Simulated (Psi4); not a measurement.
# SeF (Selenium monofluoride): UMP2/aug-cc-pVQZ (density fitting, density fitting for correlation, sweep point 3)

Aim: the vertical doublet–quartet gap of SeF (Selenium monofluoride) at UMP2/aug-cc-pVQZ (density fitting, density fitting for correlation, sweep point 3), from 2 runs. 

The results are computed with Psi4 1.11.

4 further runs of the same task are left out: 2 for a known fault of the program, 2 that didn't finish.

**1. The system as given**

The species is SeF (2 atoms), meant as a doublet with charge 0. SMILES: `F[Se]`. The shape comes from GFN2-xTB, which is rough for such elements, and wasn't checked as a minimum.

Bond lengths: F1–Se2 1.808 Å.

**2. A single-point energy at UMP2/aug-cc-pVQZ (density fitting, density fitting for correlation, sweep point 3)**

Contents of calc.dat:

```
memory 1.6 GB

molecule system {
  0 2
  F      0.00000000     0.00000000     0.00000000
  Se     0.00000000     0.00000000     3.41588784
  units bohr
  symmetry c1
}

set basis aug-cc-pVQZ
set reference uhf
set puream true
set scf_type df
set num_frozen_docc 10
set maxiter 150

e = energy("mp2")
```

Run with:

```sh
$ psi4 -i calc.dat -o calc.out -n 1
```

calc.out, shortened:

```text
[...]
  Running in c1 symmetry.
[...]
  Nuclear repulsion =   89.581395623341095
[...]
  Multiplicity = 2
[...]
  Nalpha       = 22
  Nbeta        = 21
[...]
    Number of basis functions: 173
[...]
   @DF-UHF iter   1: -2498.93521541135033   -3.17505e+00   9.65871e-03 ADIIS/DIIS
[...]
   @DF-UHF iter  14: -2499.33461383017857   -6.86668e-11   9.75475e-09 DIIS
[...]
   @S^2 Observed:                7.630994541E-01
[...]
    Orbital Energies [Eh]
    ---------------------
    Alpha Occupied:
       1A   -460.924588     2A    -60.722698     3A    -54.327094
       4A    -54.323789     5A    -54.320816     6A    -26.297542
       7A     -8.988363     8A     -6.728322     9A     -6.719912
      10A     -6.707766    11A     -2.716588    12A     -2.715193
      13A     -2.700712    14A     -2.698610    15A     -2.694662
      16A     -1.569344    17A     -0.937306    18A     -0.671922
      19A     -0.662342    20A     -0.628157    21A     -0.453343
      22A     -0.391371
    Alpha Virtual:
      23A      0.021096    24A      0.056837    25A      0.060718
[...]
  @DF-UHF Final Energy: -2499.33461383017857
   => Energetics <=
    Nuclear Repulsion Energy =             89.5813956233410948
    One-Electron Energy =               -3660.7246449952449439
    Two-Electron Energy =                1071.8086355417256073
    Total Energy =                      -2499.3346138301785686
  UHF NO Occupations:
  HONO-2 :   20  A 1.9993349
  HONO-1 :   21  A 1.9945590
[...]
 Multipole Moments:
 ------------------------------------------------------------------------------------
     Multipole            Electronic (a.u.)      Nuclear  (a.u.)        Total (a.u.)
 ------------------------------------------------------------------------------------
 L = 1.  Multiply by 2.5417464519 to convert [e a0] to [Debye]
 Dipole X            :          0.0000000            0.0000000            0.0000000
 Dipole Y            :          0.0000000            0.0000000            0.0000000
 Dipole Z            :          3.3881904           -2.5314156            0.8567747
 Magnitude           :                                                    0.8567747
[...]
```

Wall time 7.8 s (1 thread of Intel Xeon 6975P-C (Granite Rapids), shared host); peak memory 0.7 GiB.

**3. The quartet**

Contents of job.dat:

```
memory 1600 MB

molecule m {
  0 4
  F      0.00000000     0.00000000     0.00000000
  Se     0.00000000     0.00000000     3.41588784
  units au
  symmetry c1
}

set {
  basis           aug-cc-pVQZ
  reference       uhf
  puream          true
  scf_type        df
  num_frozen_docc 10
  maxiter         150
}

result = energy("mp2")
print_variables()
```

Run with:

```sh
$ psi4 job.dat job.out -n 1
```

job.out, shortened:

```text
[...]
  Running in c1 symmetry.
[...]
  Nuclear repulsion =   89.581395623341095
[...]
  Multiplicity = 4
[...]
  Nalpha       = 23
  Nbeta        = 20
[...]
    Number of basis functions: 173
[...]
   @DF-UHF iter   1: -2498.89230433798502   -3.13214e+00   9.58631e-03 DIIS/ADIIS
[...]
   @DF-UHF iter  14: -2499.28050777067892   -5.45697e-12   2.31337e-09 DIIS
[...]
   @S^2 Observed:                3.761043794E+00
[...]
    Orbital Energies [Eh]
    ---------------------
    Alpha Occupied:
       1A   -460.937659     2A    -60.734682     3A    -54.337668
       4A    -54.337668     5A    -54.336174     6A    -26.256184
       7A     -9.005921     8A     -6.739882     9A     -6.739882
      10A     -6.732523    11A     -2.722440    12A     -2.722440
      13A     -2.720732    14A     -2.718394    15A     -2.718394
      16A     -1.571715    17A     -1.007597    18A     -0.700481
      19A     -0.650616    20A     -0.650616    21A     -0.475137
      22A     -0.475137    23A     -0.315652
    Alpha Virtual:
      24A      0.048271    25A      0.059064    26A      0.059064
[...]
  @DF-UHF Final Energy: -2499.28050777067892
   => Energetics <=
    Nuclear Repulsion Energy =             89.5813956233410948
    One-Electron Energy =               -3660.6237649907270679
    Two-Electron Energy =                1071.7618615967069218
    Total Energy =                      -2499.2805077706789234
  UHF NO Occupations:
  HONO-2 :   21  A 1.0000000
  HONO-1 :   22  A 1.0000000
[...]
 Multipole Moments:
 ------------------------------------------------------------------------------------
     Multipole            Electronic (a.u.)      Nuclear  (a.u.)        Total (a.u.)
 ------------------------------------------------------------------------------------
 L = 1.  Multiply by 2.5417464519 to convert [e a0] to [Debye]
 Dipole X            :         -0.0000000            0.0000000           -0.0000000
 Dipole Y            :          0.0000000            0.0000000            0.0000000
 Dipole Z            :          3.4294636           -2.5314156            0.8980480
 Magnitude           :                                                    0.8980480
[...]
```

It took 7.8 s on 1 thread of Intel Xeon 6975P-C (Granite Rapids), shared host; peak memory 0.7 GiB.

**4. Outcome**

Level: UMP2/aug-cc-pVQZ (density fitting, density fitting for correlation, sweep point 3), 10 core orbitals frozen.

| quantity | value |
| --- | --- |
| doublet: total energy | -2499.87926 Eh |
| doublet: HOMO energy (Hartree–Fock orbitals) (highest over α and β) | -10.17 eV |
| doublet: LUMO energy (Hartree–Fock orbitals) (lowest over α and β) | -0.60 eV |
| doublet: correlation energy (10 core orbitals frozen) | -544.6 mEh |
| doublet: ⟨S²⟩ of the reference determinant | 0.763 |
| quartet: total energy | -2499.81381 Eh |
| quartet: HOMO energy (Hartree–Fock orbitals) (highest over α and β) | -8.59 eV |
| quartet: LUMO energy (Hartree–Fock orbitals) (lowest over α and β) | -0.40 eV |
| quartet: correlation energy (10 core orbitals frozen) | -533.3 mEh |
| quartet: ⟨S²⟩ of the reference determinant | 3.761 |
| vertical energy of the quartet above the doublet | 1.781 eV |

At this shape the quartet lies 1.78 eV (41 kcal/mol) above the doublet.
